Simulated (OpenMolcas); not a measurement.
# HF/LANL2DZ (RICD fitting, core potential, C-PCM tetrahydrofuran) run of Be2Te2 ((BeTe)2 ring)

What is the adiabatic electron affinity of Be2Te2 ((BeTe)2 ring) at HF/LANL2DZ (RICD fitting, core potential, C-PCM tetrahydrofuran)? 

Program for the calculation: OpenMolcas 26.06.

9 further runs of the same task are left out: 5 for a known fault of the program, 1 that didn't finish, 3 set aside as unsound or not needed.

### 1 The structure to begin with

Be2Te2: 4 atoms, total charge 0, spin state singlet. The shape comes from GFN2-xTB, which is rough for such elements, and wasn't checked as a minimum. The run starts from this shape.

Bond lengths: Be1–Te2 2.302 Å, Te2–Be3 2.301 Å, Be1–Te4 2.301 Å, Be3–Te4 2.301 Å. Angles: Be1–Te2–Be3 50.3°, Te2–Be1–Te4 129.7°, Te2–Be3–Te4 129.7°, Be1–Te4–Be3 50.3°.

### 2 A structure relaxation at HF/LANL2DZ (RICD fitting, core potential, C-PCM tetrahydrofuran)

The input, calc.input:

```
&gateway
  coord
  4
  bohr
  Be    -0.05491544    -1.71736420     0.68309820
  Te    -2.89882098     1.06572995     2.44080806
  Be     0.05553905     1.71715633    -0.68355173
  Te     2.89821627    -1.06550318    -2.44037342
  basis
  LANL2DZ
  group
  NoSym
  ricd
  acd
  rf-input
  PCM-Model
  Solvent=tetrahydrofuran
  Conductor
  End of RF-Input
>>> EXPORT MOLCAS_MAXITER=60
>>> Do While

&seward

&scf
  prorbitals
  0

&slapaf
>>> EndDo
```

Command:

```bash
$ export MOLCAS_MEM=1860
$ pymolcas calc.input > calc.log
```

Standard output:

```text
--- Start Module: gateway ---
[...]
--- Stop Module: gateway /rc=_RC_ALL_IS_WELL_ ---
[...]
      Basis functions           34
[...]
       Convergence after  10 Iterations
[...]
::    Total SCF energy                                -45.0642865428
[...]
 *              Molecular gradients               *
 **************************************************
  Irreducible representation: a
 ------------------------------------------------------------------------------------------
                              X                       Y                       Z
 ------------------------------------------------------------------------------------------
  BE1               1.25156137153350E-03    3.79694258425634E-02   -1.51761795228871E-02
  TE2              -3.02896698270283E-03    1.21837141185299E-03    2.65180096399442E-03
  BE3              -1.27344651953433E-03   -3.81083090329324E-02    1.51447159900330E-02
  TE4               3.05085213070244E-03   -1.07948822148174E-03   -2.62033743114198E-03
 ------------------------------------------------------------------------------------------
[...]
--- Start Module: slapaf ---
[...]
 Geometry is converged in  10 iterations to a Minimum Structure
*****************************************************************************************************************
*****************************************************************************************************************
++ Geometry section
********************************************************************************
  Geometrical information of the final structure
********************************************************************************
  NOTE: on convergence the final predicted structure will be printed here.
  This is not identical to the structure printed in the head of the output.
 *********************************************************
[...]
--- Stop Module: slapaf /rc=_RC_INVOKED_OTHER_MODULE_ ---
--- Start Module: last_energy ---
[...]
       Convergence after   5 Iterations
[...]
::    Total SCF energy                                -45.0766757663
[...]
      Total spin, S                                     0.0000000000
[...]
      Total electronic charge=   20.000000
      Total            charge=   -0.000000
[...]
      Dipole Moment (debye):
      Origin of the operator (angstrom)=   -0.0010   -0.0007   -0.0005
                   X=  1.8210E-02               Y=  2.1280E-02               Z= -4.0017E-03           Total=  2.8292E-02
      Quadrupole Moment (debye*angstrom):
[...]
--- Stop Module: last_energy /rc=_RC_ALL_IS_WELL_ ---
[...]
```

Run time: 29 s. Hardware: 1 thread of Arm Neoverse V1, shared host; peak memory 0.093 GiB.

Steps, from the record of the run:

| step | energy from the first frame kept (eV) | largest force (eV/Å) |
| --- | --- | --- |
| 0 | 0.0000 | 2.1097 |
| 1 | -0.1854 | 1.2755 |
| 2 | -0.3142 | 0.4580 |
| 3 | -0.3104 | 0.2164 |
| 4 | -0.3318 | 0.1653 |
| 5 | -0.3363 | 0.0876 |
| 6 | -0.3366 | 0.0717 |
| 7 | -0.3366 | 0.0514 |
| 8 | -0.3368 | 0.0333 |
| 9 | -0.3371 | 0.0148 |

After the run. Bond lengths: Be1–Te2 2.323 Å, Te2–Be3 2.324 Å, Be1–Te4 2.321 Å, Be3–Te4 2.323 Å. Angles: Be1–Te2–Be3 60.0°, Te2–Be1–Te4 120.0°, Te2–Be3–Te4 119.9°, Be1–Te4–Be3 60.1°.

### 3 The doublet anion at the same level

The input, calc.input:

```
* Be2Te2 Hartree-Fock

&gateway
 coord
 4
 bohr
 Be    -0.05491544    -1.71736420     0.68309820
 Te    -2.89882098     1.06572995     2.44080806
 Be     0.05553905     1.71715633    -0.68355173
 Te     2.89821627    -1.06550318    -2.44037342
 basis=LANL2DZ
 group=NoSym
 ricd
 acd
 rf-input
 PCM-Model
 Solvent=tetrahydrofuran
 Conductor
 End of RF-Input
>>> EXPORT MOLCAS_MAXITER=60
>>> Do While

&seward

&scf
 uhf
 charge=-1
 spin=2
 prorbitals=0

&slapaf
>>> EndDo
```

Command:

```bash
$ export MOLCAS_MEM=1860
$ pymolcas calc.input > calc.log
```

Standard output:

```text
--- Start Module: gateway ---
[...]
--- Stop Module: gateway /rc=_RC_ALL_IS_WELL_ ---
[...]
      Basis functions           34
[...]
       Convergence after  16 Iterations
[...]
::    Total SCF energy                                -45.1415731703
[...]
 *              Molecular gradients               *
 **************************************************
  Irreducible representation: a
 ------------------------------------------------------------------------------------------
                              X                       Y                       Z
 ------------------------------------------------------------------------------------------
  BE1               1.41571263881315E-03    4.04640426064555E-02   -1.62241217676800E-02
  TE2              -3.40685927908879E-03    1.29435367620734E-03    2.90651235043660E-03
  BE3              -1.28380458709004E-03   -4.05233327647880E-02    1.61013114339229E-02
  TE4               3.27495122736732E-03   -1.23506351787395E-03   -2.78370201668254E-03
 ------------------------------------------------------------------------------------------
[...]
--- Start Module: slapaf ---
[...]
 Geometry is converged in   9 iterations to a Minimum Structure
*****************************************************************************************************************
*****************************************************************************************************************
++ Geometry section
********************************************************************************
  Geometrical information of the final structure
********************************************************************************
  NOTE: on convergence the final predicted structure will be printed here.
  This is not identical to the structure printed in the head of the output.
 *********************************************************
[...]
--- Stop Module: slapaf /rc=_RC_INVOKED_OTHER_MODULE_ ---
--- Start Module: last_energy ---
[...]
       Convergence after   5 Iterations
[...]
::    Total SCF energy                                -45.1568453058
[...]
      Total spin, S                                     0.5586495220
[...]
      Total electronic charge=   21.000000
      Total            charge=   -1.000000
[...]
      Dipole Moment (debye):
      Origin of the operator (angstrom)=   -0.0003   -0.0001   -0.0002
                   X=  1.1597E-03               Y=  7.1420E-03               Z= -2.5225E-03           Total=  7.6626E-03
      Center of Charge (angstrom)
[...]
--- Stop Module: last_energy /rc=_RC_ALL_IS_WELL_ ---
[...]
```

Wall time 32 s (1 thread of Arm Neoverse V1, shared host); peak memory 0.093 GiB.

The path in brief:

| step | energy from the first frame kept (eV) | largest force (eV/Å) |
| --- | --- | --- |
| 0 | 0.0000 | 2.2432 |
| 1 | -0.2122 | 1.4032 |
| 2 | -0.3761 | 0.5628 |
| 3 | -0.4080 | 0.2406 |
| 4 | -0.4122 | 0.1817 |
| 5 | -0.4013 | 0.1572 |
| 6 | -0.4142 | 0.1257 |
| 7 | -0.4148 | 0.0910 |
| 8 | -0.4156 | 0.0062 |

After the run. Bond lengths: Be1–Te2 2.336 Å, Te2–Be3 2.336 Å, Be1–Te4 2.336 Å, Be3–Te4 2.336 Å. Angles: Be1–Te2–Be3 61.8°, Te2–Be1–Te4 118.2°, Te2–Be3–Te4 118.2°, Be1–Te4–Be3 61.8°.

### 4 Results

Level: HF/LANL2DZ (RICD fitting, core potential, C-PCM tetrahydrofuran).

| quantity | value |
| --- | --- |
| singlet Be2Te2: total energy at the end | -45.07668 Eh |
| singlet Be2Te2: dipole moment | 0.03 D |
| singlet Be2Te2: HOMO energy | -7.76 eV |
| singlet Be2Te2: LUMO energy | 0.62 eV |
| singlet Be2Te2: HOMO–LUMO gap | 8.39 eV |
| doublet anion: total energy at the end | -45.15685 Eh |
| doublet anion: HOMO energy (highest over α and β) | -5.13 eV |
| doublet anion: LUMO energy (lowest over α and β) | 1.14 eV |
| doublet anion: ⟨S²⟩ | 0.871 |
| adiabatic electron affinity (to the doublet anion, no zero-point term) | 2.182 eV |

In words: The adiabatic electron affinity (to the doublet anion, no zero-point term) is 2.18 eV (50 kcal/mol). The optimisation (singlet Be2Te2) took 9 steps and changed the energy by -0.337 eV. ⟨S²⟩ (doublet anion) is 0.87 where a pure doublet has 0.75: the reference is spin-contaminated. The optimisation (doublet anion) took 8 steps and changed the energy by -0.416 eV. Mulliken charges (doublet anion) run from -0.37 on Te2 to -0.13 on Be3; they depend strongly on the basis.
